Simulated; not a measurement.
# Li18Sb5: the cost of one run

Method: DFT PBEsol, scalar-relativistic, plane waves, PAW.

1 further run of the same task is left out (set aside as unsound or not needed).

## 1. Starting point

Symmetry: C2/m, No. 12, monoclinic system. The conventional cell has a = 7.946 Å, b = 13.764 Å, c = 7.946 Å, α = 90.00°, β = 109.47°, γ = 90.00°. Li (site symmetry 1) has 8 Li at 2.81 Å as nearest neighbours. Li (site symmetry m) is surrounded by 8 Li at 2.81 Å. Li (site symmetry 1) has 4 Li at 2.81 Å and 3 Sb at 2.81 Å as nearest neighbours. Li (site symmetry m) has 4 Li at 2.81 Å and 3 Sb at 2.81 Å as nearest neighbours. Li (site symmetry 1) is surrounded by 4 Li at 2.81 Å and 4 Sb at 2.81 Å. Sb (site symmetry 2) is surrounded by 8 Li at 2.81 Å. Sb (site symmetry 2/m) is surrounded by 8 Li at 2.81 Å. Only part of the 9 independent sites is listed.

The input asks for a charge of +3 e on the cell.

As a file:

```
CELL_PARAMETERS angstrom
3.24414 -3.24414 6.48828
6.48828 3.24414 3.24414
-3.24414 3.24414 6.48828
ATOMIC_POSITIONS crystal
Li 0.91667 0.66667 0.25000
Li 0.25000 0.00000 0.25000
Li 0.58333 0.33333 0.25000
Li 0.41667 0.66667 0.75000
Li 0.08333 0.33333 0.75000
Li 0.75000 0.00000 0.75000
Li 0.95833 0.33333 0.12500
Li 0.29167 0.66667 0.12500
Li 0.62500 0.00000 0.12500
Li 0.45833 0.33333 0.62500
Li 0.12500 0.00000 0.62500
Li 0.79167 0.66667 0.62500
Li 0.87500 0.00000 0.37500
Li 0.20833 0.33333 0.37500
Li 0.54167 0.66667 0.37500
Li 0.37500 0.00000 0.87500
Li 0.04167 0.66667 0.87500
Li 0.70833 0.33333 0.87500
Sb 0.33333 0.33333 0.00000
Sb 0.66667 0.66667 0.00000
Sb 0.50000 0.00000 0.50000
Sb 0.16667 0.66667 0.50000
Sb 0.83333 0.33333 0.50000
```

It is built from the cell relaxed beforehand with the same method (17.07 Å³/atom).

## 2. The vacancy and the jump

The supercell lacks one Sb atom, at fractional position (0.000, 0.000, 0.000), and holds 23 atoms and a charge of +3 e on a uniform background. Atom 20 (Sb), 4.59 Å away, is to jump into the empty site. The cell is fixed.

## 3. Relaxing around the vacancy

input.yaml reads:

```yaml
crystal:
  lattice:
    - [3.2441383776, -3.2441383776, 6.4882767551]
    - [6.4882767551, 3.2441383776, 3.2441383776]
    - [-3.2441383776, 3.2441383776, 6.4882767551]
  atoms:
    - { symbol: Li, position: [0.9166666667, 0.6666666667, 0.25] }
    - { symbol: Li, position: [0.25, 0.0, 0.25] }
    - { symbol: Li, position: [0.5833333333, 0.3333333333, 0.25] }
    - { symbol: Li, position: [0.4166666667, 0.6666666667, 0.75] }
    - { symbol: Li, position: [0.0833333333, 0.3333333333, 0.75] }
    - { symbol: Li, position: [0.75, 0.0, 0.75] }
    - { symbol: Li, position: [0.9583333333, 0.3333333333, 0.125] }
    - { symbol: Li, position: [0.2916666667, 0.6666666667, 0.125] }
    - { symbol: Li, position: [0.625, 0.0, 0.125] }
    - { symbol: Li, position: [0.4583333333, 0.3333333333, 0.625] }
    - { symbol: Li, position: [0.125, 0.0, 0.625] }
    - { symbol: Li, position: [0.7916666667, 0.6666666667, 0.625] }
    - { symbol: Li, position: [0.875, 0.0, 0.375] }
    - { symbol: Li, position: [0.2083333333, 0.3333333333, 0.375] }
    - { symbol: Li, position: [0.5416666667, 0.6666666667, 0.375] }
    - { symbol: Li, position: [0.375, 1.0, 0.875] }
    - { symbol: Li, position: [0.0416666667, 0.6666666667, 0.875] }
    - { symbol: Li, position: [0.7083333333, 0.3333333333, 0.875] }
    - { symbol: Sb, position: [0.3333333333, 0.3333333333, 0.0] }
    - { symbol: Sb, position: [0.6666666667, 0.6666666667, 0.0] }
    - { symbol: Sb, position: [0.5, 0.0, 0.5] }
    - { symbol: Sb, position: [0.1666666667, 0.6666666667, 0.5] }
    - { symbol: Sb, position: [0.8333333333, 0.3333333333, 0.5] }
total_charge: 3
basis:
  ecutwfc: 420
kpoints:
  mp_grid: { grid: [4, 4, 4] }
hamiltonian:
  xc: pbesol
scf:
  occupations: { method: gaussian, width: 0.05 }
output:
  forces: true
  stress: true
  eigenvalues: true
relax:
  adjacent_minimum: "off"
  f_tol: 0.02
  max_steps: 50
```

Command:

```console
> dft run input.yaml --threads 4 --pin off --max-ram 9216MiB --backend cpu --events-out ev --progress --plain --runs-dir out
```

What time and memory should one allow on 4 threads of Arm Neoverse V1, shared host?

About 100 s, with a peak of 1.5 GiB.
